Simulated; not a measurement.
# Ti4H3: one candidate of a structure search, part 3 of 4

Where does this trial cell of Ti4H3 go when cell and atoms are let free?

DFT PBE, scalar-relativistic, plane waves, PAW. Earlier steps stand in the parts before.

### Step 6. Second relaxation, mesh chosen anew

Input file input.yaml:

```yaml
crystal:
  lattice:
    - [5.5574766712, 0.0, 0.0]
    - [-2.7787383356, 4.8129159782, 0.0]
    - [0.0, 0.0, 4.3528006409]
  atoms:
    - { symbol: Ti, position: [0.3333333333, 0.6666666667, 0.0] }
    - { symbol: Ti, position: [0.6666666667, 0.3333333333, 0.0] }
    - { symbol: Ti, position: [0.0, 0.0, 0.0] }
    - { symbol: Ti, position: [0.0, 0.0, 0.5] }
    - { symbol: H, position: [0.5, 0.0, 0.0] }
    - { symbol: H, position: [0.0, 0.5, 0.0] }
    - { symbol: H, position: [0.5, 0.5, 0.0] }
basis:
  ecutwfc: 420
kpoints:
  mp_grid: { grid: [12, 12, 10] }
hamiltonian:
  xc: pbe
scf:
  occupations: { method: gaussian, width: 0.1 }
output:
  forces: true
  stress: true
  eigenvalues: true
  write_density: true
  write_potential: true
  elf: true
  volumetric_format: npy
relax:
  adjacent_minimum: "off"
  f_tol: 0.01
  max_steps: 80
  cell: { stress_tol: 0.05 }
```

Launch:

```sh
> dft run input.yaml --threads 1 --pin off --max-ram 2560MiB --backend cpu --events-out ev --progress --plain --runs-dir out
```

Output:

```text
Warning: RAYON_NUM_THREADS=1 ignored (pool sized by the plan → 1); use --threads N
Engine: dft, x86_64-unknown-linux-gnu
Pseudopotentials: kind: paw
Pseudopotential: Ti, paw, valence charge 12, recommended cutoff 420 eV (normal), Ti.paw
Pseudopotential: H, paw, valence charge 1, recommended cutoff 420 eV (normal), H.paw
Functional definition: PBE
  parameter kappa = 0.804
  parameter beta = 0.06672455060314922
  exchange = pbe_x(kappa = kappa, mu = beta*pi^2/3)
  correlation = pbe_c(beta = beta)
Crystal: 7 atoms, lattice volume = 116.427 Å³
Basis set: ecut = 420 eV, 2283 PW (Γ), exchange–correlation on 80×80×60 points (8 copies of the dense FFT grid, shifted against one another)
Bands: 33, of which v1, the nominal top of the filled ones, is band 26 counted from 1 (25 counted from 0)
Symmetry: 24 space group operations
Space group: P6/mmm (ITA 191), of the structure as read, at distance tolerance 4.9e-5 Å
k-points: 114 of 1440
Non-local potential: Ti, projectors of the file, l = 0: 3, l = 1: 2, l = 2: 3, l = 3: 1
Non-local potential: H, projectors of the file, l = 0: 2, l = 1: 1
PAW form: soft (Blöchl's): semilocal exchange-correlation on the pseudo side does not see the compensation charge
PAW one-centre angular grid: Ti, 590 points (default); XC on 64 Gauss nodes
PAW one-centre angular grid: H, 110 points (default); XC on 64 Gauss nodes
Initial density: superposition of atomic densities (neutral atoms: chi_scale 0, normalization atom), corrected by the library's trained network
Initial wavefunctions: pseudopotential atomic-orbital guess
Functional: x = pbe(κ = 0.804, μ = 0.2195149727645171), c = pbe(β = 0.06672455060314922)
SCF iter   1: F=—  HF=-10040.500690 eV  |F-HF|=—  |Δ(HF+E_count)|=         —  Δρ=1.33e-2  dr2=3.18e-1  ethr=1.77e-3  ⟨swp⟩=4.3  Hψ=14968  notcnv=0
preconditioner: auto → Kerker (q_TF=auto, 2.378 Å⁻¹)  [metal: Δε(μ)=0.004 eV  Ē_g=3.311 eV  σ=0.100 eV  W_gap=0.03  n_scr=26 (ndim 8)  ℏωp=15.0 eV  f_vac=0.000  D(μ)=11.95/eV (n_scr^D=148)]
SCF iter   2: F=—  HF=-10040.464641 eV  |F-HF|=—  |Δ(HF+E_count)|=   3.60e-2  Δρ=6.40e-3  dr2=7.76e-2  ethr=6.23e-4  ⟨swp⟩=2.0  Hψ=5302  notcnv=0  defer=189
SCF iter   3: F=—  HF=-10040.456209 eV  |F-HF|=—  |Δ(HF+E_count)|=   8.43e-3  Δρ=2.36e-3  dr2=1.28e-2  ethr=1.52e-4  ⟨swp⟩=2.0  Hψ=4554  notcnv=0  defer=189
SCF iter   4: F=—  HF=-10040.455103 eV  |F-HF|=—  |Δ(HF+E_count)|=   1.11e-3  Δρ=5.86e-4  dr2=5.62e-4  ethr=2.51e-5  ⟨swp⟩=2.0  Hψ=4208  notcnv=0  defer=189
SCF iter   5: F=—  HF=-10040.455112 eV  |F-HF|=—  |Δ(HF+E_count)|=   9.31e-6  Δρ=2.09e-4  dr2=4.77e-5  ethr=1.10e-6  ⟨swp⟩=2.0  Hψ=4439  notcnv=0  defer=189
SCF iter   6: F=—  HF=-10040.455152 eV  |F-HF|=—  |Δ(HF+E_count)|=   3.98e-5  Δρ=5.67e-5  dr2=5.11e-6  ethr=9.36e-8  ⟨swp⟩=1.9  Hψ=4310  notcnv=0  defer=189
SCF iter   7: F=—  HF=-10040.455154 eV  |F-HF|=—  |Δ(HF+E_count)|=   1.75e-6  Δρ=1.40e-5  dr2=5.10e-7  ethr=1.00e-8  ⟨swp⟩=2.0  Hψ=4312  notcnv=0  defer=189
SCF iter   8: F=-10040.455154 eV  HF=-10040.455154 eV  |F-HF|=5.42e-8  |Δ(HF+E_count)|=   6.42e-8  Δρ=6.53e-6  dr2=9.78e-8  ethr=1.96e-10  ⟨swp⟩=13.9  Hψ=23624  notcnv=0
SCF 1 converged in 8 iterations: F = -10040.455154 eV  dr2 = 9.78e-8
relax step   1: F+E_penalty+E_count = -10040.45515401 eV  Δ(F+E_penalty+E_count) = +0.000e0 eV  max|allowed force component| = 9.747e-18 eV/Å  Δτ_max = 0.0000 Å  P = +0.459 GPa  Ω = 116.427 Å³  (8 SCF iters, dr2 threshold 1.00e-7 eV, accepted)
Crystal: 7 atoms, lattice volume = 117.033 Å³
Basis set: ecut = 420 eV, 2307 PW (Γ), exchange–correlation on 80×80×60 points (8 copies of the dense FFT grid, shifted against one another)
Initial density: handed on by an earlier stage of this run
Initial wavefunctions: those handed on with the density
iter 1 solved again at ethr=2.38e-5 eV; its pass at ethr=3.10e-3 eV (dr2=1.22e-2 eV) is discarded
SCF iter   1: F=—  HF=-10040.459070 eV  |F-HF|=—  |Δ(HF+E_count)|=         —  Δρ=1.94e-3  dr2=1.21e-2  ethr=2.38e-5  ⟨swp⟩=1.8  Hψ=17148  notcnv=0
preconditioner: auto → Kerker (q_TF=auto, 2.376 Å⁻¹)  [metal: Δε(μ)=0.004 eV  Ē_g=3.246 eV  σ=0.100 eV  W_gap=0.02  n_scr=26 (ndim 8)  ℏωp=15.0 eV  f_vac=0.000  D(μ)=11.34/eV (n_scr^D=148)]
SCF iter   2: F=—  HF=-10040.458461 eV  |F-HF|=—  |Δ(HF+E_count)|=   6.10e-4  Δρ=8.75e-4  dr2=2.73e-3  ethr=2.38e-5  ⟨swp⟩=1.0  Hψ=3762  notcnv=0
SCF iter   3: F=—  HF=-10040.458249 eV  |F-HF|=—  |Δ(HF+E_count)|=   2.12e-4  Δρ=2.04e-4  dr2=1.02e-4  ethr=5.35e-6  ⟨swp⟩=1.8  Hψ=3893  notcnv=0
SCF iter   4: F=—  HF=-10040.458281 eV  |F-HF|=—  |Δ(HF+E_count)|=   3.24e-5  Δρ=8.43e-5  dr2=1.33e-5  ethr=2.00e-7  ⟨swp⟩=2.0  Hψ=4540  notcnv=0
SCF iter   5: F=—  HF=-10040.458280 eV  |F-HF|=—  |Δ(HF+E_count)|=   1.21e-6  Δρ=2.59e-5  dr2=2.00e-6  ethr=2.60e-8  ⟨swp⟩=2.0  Hψ=4427  notcnv=0
SCF iter   6: F=-10040.458280 eV  HF=-10040.458280 eV  |F-HF|=7.81e-8  |Δ(HF+E_count)|=   1.34e-7  Δρ=9.61e-6  dr2=1.96e-7  ethr=1.37e-9  ⟨swp⟩=11.0  Hψ=24884  notcnv=0
SCF 2 converged in 6 iterations: F = -10040.458280 eV  dr2 = 1.96e-7
relax step   2: F+E_penalty+E_count = -10040.45827981 eV  Δ(F+E_penalty+E_count) = -3.126e-3 eV  max|allowed force component| = 5.493e-18 eV/Å  Δτ_max = 0.0000 Å  P = +0.218 GPa  Ω = 117.033 Å³  energy of the carried Pulay correction = -2.965e-4 eV  (6 SCF iters, dr2 threshold 7.00e-7 eV, accepted)
Crystal: 7 atoms, lattice volume = 117.650 Å³
iter 1 solved again at ethr=3.76e-5 eV; its pass at ethr=3.10e-3 eV (dr2=1.92e-2 eV) is discarded
SCF iter   1: F=—  HF=-10040.460954 eV  |F-HF|=—  |Δ(HF+E_count)|=         —  Δρ=2.43e-3  dr2=1.94e-2  ethr=3.76e-5  ⟨swp⟩=2.1  Hψ=17909  notcnv=0
preconditioner: auto → Kerker (q_TF=auto, 2.373 Å⁻¹)  [metal: Δε(μ)=0.004 eV  Ē_g=3.238 eV  σ=0.100 eV  W_gap=0.02  n_scr=26 (ndim 8)  ℏωp=14.9 eV  f_vac=0.000  D(μ)=11.16/eV (n_scr^D=136)]
SCF iter   2: F=—  HF=-10040.459940 eV  |F-HF|=—  |Δ(HF+E_count)|=   1.01e-3  Δρ=1.11e-3  dr2=4.44e-3  ethr=3.76e-5  ⟨swp⟩=1.0  Hψ=3762  notcnv=0
SCF iter   3: F=—  HF=-10040.459560 eV  |F-HF|=—  |Δ(HF+E_count)|=   3.80e-4  Δρ=2.58e-4  dr2=1.51e-4  ethr=8.71e-6  ⟨swp⟩=1.8  Hψ=3908  notcnv=0
SCF iter   4: F=—  HF=-10040.459612 eV  |F-HF|=—  |Δ(HF+E_count)|=   5.16e-5  Δρ=1.14e-4  dr2=2.26e-5  ethr=2.95e-7  ⟨swp⟩=2.0  Hψ=4635  notcnv=0
SCF iter   5: F=—  HF=-10040.459610 eV  |F-HF|=—  |Δ(HF+E_count)|=   1.71e-6  Δρ=3.36e-5  dr2=3.20e-6  ethr=4.42e-8  ⟨swp⟩=2.0  Hψ=4455  notcnv=0
SCF iter   6: F=-10040.459610 eV  HF=-10040.459610 eV  |F-HF|=8.92e-8  |Δ(HF+E_count)|=   1.35e-7  Δρ=1.25e-5  dr2=3.08e-7  ethr=1.37e-9  ⟨swp⟩=11.2  Hψ=25279  notcnv=0
SCF 3 converged in 6 iterations: F = -10040.459610 eV  dr2 = 3.08e-7
relax step   3: F+E_penalty+E_count = -10040.45961002 eV  Δ(F+E_penalty+E_count) = -1.330e-3 eV  max|allowed force component| = 5.741e-18 eV/Å  Δτ_max = 0.0000 Å  P = +0.002 GPa  Ω = 117.650 Å³  energy of the carried Pulay correction = -6.013e-4 eV  (6 SCF iters, dr2 threshold 7.00e-7 eV, accepted)
Initial wavefunctions: pseudopotential atomic-orbital guess (no wavefunctions were taken with the density)
iter 1 solved again at ethr=2.45e-7 eV; its pass at ethr=3.10e-3 eV (dr2=1.25e-4 eV) is discarded
SCF iter   1: F=—  HF=-10040.459905 eV  |F-HF|=—  |Δ(HF+E_count)|=         —  Δρ=1.44e-4  dr2=8.09e-7  ethr=2.45e-7  ⟨swp⟩=3.4  Hψ=24388  notcnv=0
preconditioner: auto → Kerker (q_TF=auto, 2.373 Å⁻¹)  [metal: Δε(μ)=0.004 eV  Ē_g=3.241 eV  σ=0.100 eV  W_gap=0.02  n_scr=26 (ndim 8)  ℏωp=14.9 eV  f_vac=0.000  D(μ)=11.05/eV (n_scr^D=136)]
SCF iter   2: F=—  HF=-10040.460168 eV  |F-HF|=—  |Δ(HF+E_count)|=   2.63e-4  Δρ=7.33e-5  dr2=3.17e-7  ethr=1.59e-9  ⟨swp⟩=2.0  Hψ=4984  notcnv=0
SCF iter   3: F=—  HF=-10040.460233 eV  |F-HF|=—  |Δ(HF+E_count)|=   6.52e-5  Δρ=5.43e-6  dr2=5.02e-8  ethr=6.22e-10  ⟨swp⟩=2.0  Hψ=4716  notcnv=0
SCF iter   4: F=—  HF=-10040.460233 eV  |F-HF|=—  |Δ(HF+E_count)|=   6.24e-8  Δρ=2.84e-6  dr2=1.53e-8  ethr=9.85e-11  ⟨swp⟩=2.0  Hψ=4773  notcnv=0
SCF iter   5: F=—  HF=-10040.460233 eV  |F-HF|=—  |Δ(HF+E_count)|=   3.82e-8  Δρ=8.29e-7  dr2=1.21e-9  ethr=3.01e-11  ⟨swp⟩=2.0  Hψ=4479  notcnv=0
SCF iter   6: F=—  HF=-10040.460233 eV  |F-HF|=—  |Δ(HF+E_count)|=  4.37e-11  Δρ=3.81e-7  dr2=2.62e-10  ethr=2.37e-12  ⟨swp⟩=2.0  Hψ=4523  notcnv=0
SCF iter   7: F=-10040.460233 eV  HF=-10040.460233 eV  |F-HF|=2.36e-11  |Δ(HF+E_count)|=  2.91e-11  Δρ=1.42e-7  dr2=1.81e-11  ethr=1.00e-12  ⟨swp⟩=6.3  Hψ=15274  notcnv=0
SCF 4 converged in 7 iterations: F = -10040.460233 eV  dr2 = 1.81e-11
relax step   4: F+E_penalty+E_count = -10040.46023341 eV  Δ(F+E_penalty+E_count) = -6.234e-4 eV  max|allowed force component| = 5.989e-18 eV/Å  Δτ_max = 0.0000 Å  P = +0.003 GPa  Ω = 117.650 Å³  stress off target by 1.01e-2 GPa  SCF on the basis re-selected at this cell (its energy is not comparable with the rows above)  (7 SCF iters)
basis re-selected at this cell: Δ(F+E_penalty+E_count) = -6.234e-4 eV, ΔP = +0.001 GPa vs the last step (what re-selecting the basis moved, of the pressure what is left beyond the Pulay correction that the steps carried, after the strain that the cell walked since its last selection, with what the two solves' SCF thresholds leave and, on support functions, any second-order correction that the steps lacked; it is no measure of the basis error at this ecutwfc). This SCF's stress stands 1.01e-2 GPa from its target on what of the cell is left free (relax.cell.stress_tol is 5.00e-2 GPa) and its largest allowed force component is 5.99e-18 eV/Å (relax.f_tol is 1.00e-2 eV/Å): within both
SCF converged after 7 iterations
Free energy (F): -10040.460233 eV
Harris-Foulkes:  -10040.460233 eV  (|F-HF|=2.36e-11)
Internal energy: -10040.404975 eV  (E = F + TS)
E sigma→0 (E₀):  -10040.432604 eV
Entropy (-TS):   -0.055258 eV (-7.894 meV/atom)
Fermi energy:    6.723565 eV
--- Per-component energies (eV) ---
  E_band       = -949.803742
  E_kinetic    = 1133.244632
  E_local      = -5101.587541  (includes V_loc(G=0)·N_el)
  E_nonlocal   = 44.305755
  E_hartree    = 2091.837915
  E_xc         = -412.922651
  E_vxc        = -517.361562  (∫ρ·V_xc dr)
  E_paw        = -4196.314461  (= ΣΔE_a)
  E_vpaw       = -692.077579  (= ΣTr[D̂ρ^β])
  E_aug_tail   = -0.003468  (compensation charges beyond the density's cutoff)
  E_ewald      = -3598.965156
  E_smearing   = -0.055258  (= −TS)
  E_closure    = -0.000000  (closes the sum)
  Σ components = -10040.460233   (vs F -10040.460233, Δ=0.00e0)
--- Forces (eV/Å), atoms counted from 1 ---
  atom   1  Ti     0.00000000    -0.00000000    -0.00000000
  atom   2  Ti    -0.00000000     0.00000000     0.00000000
  atom   3  Ti     0.00000000    -0.00000000     0.00000000
  atom   4  Ti     0.00000000    -0.00000000     0.00000000
  atom   5  H      0.00000000     0.00000000     0.00000000
  atom   6  H     -0.00000000     0.00000000     0.00000000
  atom   7  H     -0.00000000     0.00000000     0.00000000
  max |Σ_I F_I| component: 2.31e-18 eV/Å
--- Stress (GPa, compression-positive) ---
        0.000047       0.000000       0.000000
       -0.000000       0.000047       0.000000
        0.000000       0.000000       0.010103
  P = ⅓ Tr σ = 0.0034 GPa (0.034 kbar)
--- Band table (eV; the first three rows and the last of 114) ---
  k-point 0: bands = ["-50.4316", "-50.4029", "-50.1620", "-49.4177", "-27.5302", "-26.8746", "-26.8545", "-26.7221", "-26.7221", "-26.5656", "-26.5656", "-26.4526", "-26.4526", "-25.9054", "-25.9054", "-24.3330", "-0.2159", "2.2288", "2.2288", "4.8419", "5.3394", "5.3394", "5.5557", "6.2061", "6.2061", "6.8686", "6.8686", "7.2344", "7.2344", "7.5384", "8.2939", "8.2939", "8.7643"]
  k-point 1: bands = ["-50.4315", "-50.4029", "-50.1477", "-49.4343", "-27.4593", "-26.8748", "-26.8548", "-26.7221", "-26.7221", "-26.5641", "-26.5641", "-26.4456", "-26.4456", "-25.9147", "-25.9147", "-24.4201", "-0.1861", "2.2389", "2.2389", "4.9668", "5.4019", "5.4019", "5.5891", "6.2277", "6.2277", "6.8198", "6.8198", "7.2682", "7.2682", "7.5919", "8.2786", "8.2786", "8.7352"]
  k-point 2: bands = ["-50.4315", "-50.4029", "-50.1067", "-49.4810", "-27.2521", "-26.8754", "-26.8554", "-26.7220", "-26.7220", "-26.5608", "-26.5608", "-26.4252", "-26.4252", "-25.9406", "-25.9406", "-24.6696", "-0.1058", "2.2659", "2.2659", "5.1662", "5.5695", "5.5695", "5.8461", "6.2998", "6.2998", "6.7047", "6.7047", "7.3509", "7.3509", "7.7378", "8.2405", "8.2405", "8.6173"]
  k-point 113: bands = ["-50.4170", "-50.4170", "-49.9471", "-49.6560", "-26.8674", "-26.8674", "-26.7328", "-26.6405", "-26.6405", "-26.5365", "-26.3525", "-26.3525", "-26.1141", "-26.0271", "-26.0271", "-25.9153", "1.2708", "1.2708", "2.3533", "5.3055", "5.6834", "5.8258", "5.8258", "6.5094", "6.5094", "7.6452", "7.6452", "7.8163", "7.8163", "8.2292", "8.3238", "8.3238", "8.3831"]
--- Relaxed structure (3 steps of the walk, 3 accepted, 1 SCFs on fresh bases) ---
  F+E_penalty+E_count = -10040.46023341 eV   max|allowed force component| = 5.989e-18 eV/Å   (the final SCF, on the basis selected at the relaxed cell)
  cell:  # Å, volume = 117.6501 Å³
    - [5.556475960138461, -2.191963066517135e-34, 0.0]
    - [-2.7782379800692305, 4.812049336997436, 0.0]
    - [0.0, 0.0, 4.400101117809051]
  atoms:
    - { symbol: Ti, position: [0.33333333333333337, 0.6666666666666669, 0.0] }
    - { symbol: Ti, position: [0.6666666666666667, 0.33333333333333337, 0.0] }
    - { symbol: Ti, position: [2.762843141163434e-35, 1.616712389460238e-35, 0.0] }
    - { symbol: Ti, position: [-2.203227319488897e-35, -1.3844774605874967e-35, 0.5000000000000001] }
    - { symbol: H, position: [0.5, -8.00912767522659e-36, 0.0] }
    - { symbol: H, position: [5.551115123125783e-17, 0.5000000000000001, 0.0] }
    - { symbol: H, position: [0.5, 0.5000000000000001, 0.0] }
```

It took 52 s on 1 thread of Intel Xeon 6975P-C (Granite Rapids), shared host; peak memory 0.64 GiB.

Step by step:

| step | E - E(step 1) (eV/cell) | largest force component (eV/Å) | pressure (GPa) | volume (Å³) |
| --- | --- | --- | --- | --- |
| 1 | 0.0000 | 0.0000 | 0.46 | 116.43 |
| 2 | -0.0031 | 0.0000 | 0.22 | 117.03 |
| 3 | -0.0045 | 0.0000 | 0.00 | 117.65 |
| 4 | -0.0051 | 0.0000 | 0.00 | 117.65 |

Step 1 is the start. Step 4 repeats the geometry before it on a plane-wave basis chosen anew for that cell, so its energy need not be comparable with the rows above.

|  | before | after | change |
| --- | --- | --- | --- |
| a (Å) | 5.557 | 5.556 | 0.0 % |
| b (Å) | 5.557 | 5.556 | 0.0 % |
| c (Å) | 4.353 | 4.400 | +1.1 % |
| volume (Å³/atom) | 16.63 | 16.81 | +1.1 % |
| shortest distance (Å) | 1.604 | 1.604 | 0.0 % |
| space group (0.01 Å) | P6/mmm | P6/mmm | same |

The run keeps the 24 symmetry operations of the start, so it could not have lowered the symmetry.

Density in a lattice plane of the grid's cell (edges 5.56 and 5.56 Å, at 0.000 of the third edge), which holds Ti and H.

Values in e/Å³, 12 rows by 12 columns:
```
 6.05  1.24  0.16  0.14  0.28  0.74  0.76  0.29  0.15  0.15  1.08  5.80
 0.55  0.16  0.13  0.20  0.68  1.33  0.60  0.20  0.13  0.15  0.46  1.08
 0.14  0.14  0.20  1.10  6.04  6.03  1.10  0.20  0.14  0.14  0.15  0.15
 0.20  0.28  0.68  6.04 10.02  5.97  0.60  0.28  0.20  0.14  0.13  0.15
 0.66  0.74  1.33  6.03  5.97  1.53  0.76  0.63  0.28  0.20  0.20  0.29
 2.19  0.76  0.60  1.10  0.60  0.76  2.19  0.76  0.60  1.10  0.60  0.76
 0.66  0.29  0.20  0.20  0.28  0.63  0.76  1.53  5.97  6.03  1.33  0.74
 0.20  0.15  0.13  0.14  0.20  0.28  0.60  5.97 10.02  6.04  0.68  0.28
 0.14  0.15  0.15  0.14  0.14  0.20  1.10  6.03  6.04  1.10  0.20  0.14
 0.55  1.08  0.46  0.15  0.13  0.20  0.60  1.33  0.68  0.20  0.13  0.16
 6.05  5.80  1.08  0.15  0.15  0.29  0.76  0.74  0.28  0.14  0.16  1.24
10.32  6.05  0.55  0.14  0.20  0.66  2.19  0.66  0.20  0.14  0.55  6.05
```
Columns run along the first of these edges and rows up along the second, over one cell in 12 and 12 even steps from the bottom left corner. Atoms in the plane (fractional): Ti at (0.33, 0.67), Ti at (0.67, 0.33), Ti at (0.00, 0.00), H at (0.50, 1.00), H at (0.00, 0.50), H at (0.50, 0.50).

ELF in the same plane.

Ten even steps from '0' (0.00) to '9' (1.00):
```
255201346899997642103652
652012334566543331013666
310122112232211221002454
011221134555311222100111
123211465556411233110001
454214641156312444321223
675235510254246764322235
997335534543589853111247
998435665447999631111269
997323432379997323432379
996211113699974456653489
974211135898534543553379
653222346764245201553257
432212344421365114641245
110001133211465556411232
011100122211355543112211
345420012211223221122101
666631013334566543321025
225630124679999864310255
015520146899999864102551
```
Columns run along the first of these edges and rows up along the second, over one cell in 24 and 20 even steps from the bottom left corner. Atoms in the plane (fractional): Ti at (0.33, 0.67), Ti at (0.67, 0.33), Ti at (0.00, 0.00), H at (0.50, 1.00), H at (0.00, 0.50), H at (0.50, 0.50).

Both are smooth fields of the valence electrons: close to the nuclei they are not physical.

Maxima of ELF outside the ion cores: 1.00 at H; 0.53 between the atoms, 1.9 Å from Ti.

[end of part 3 of 4]
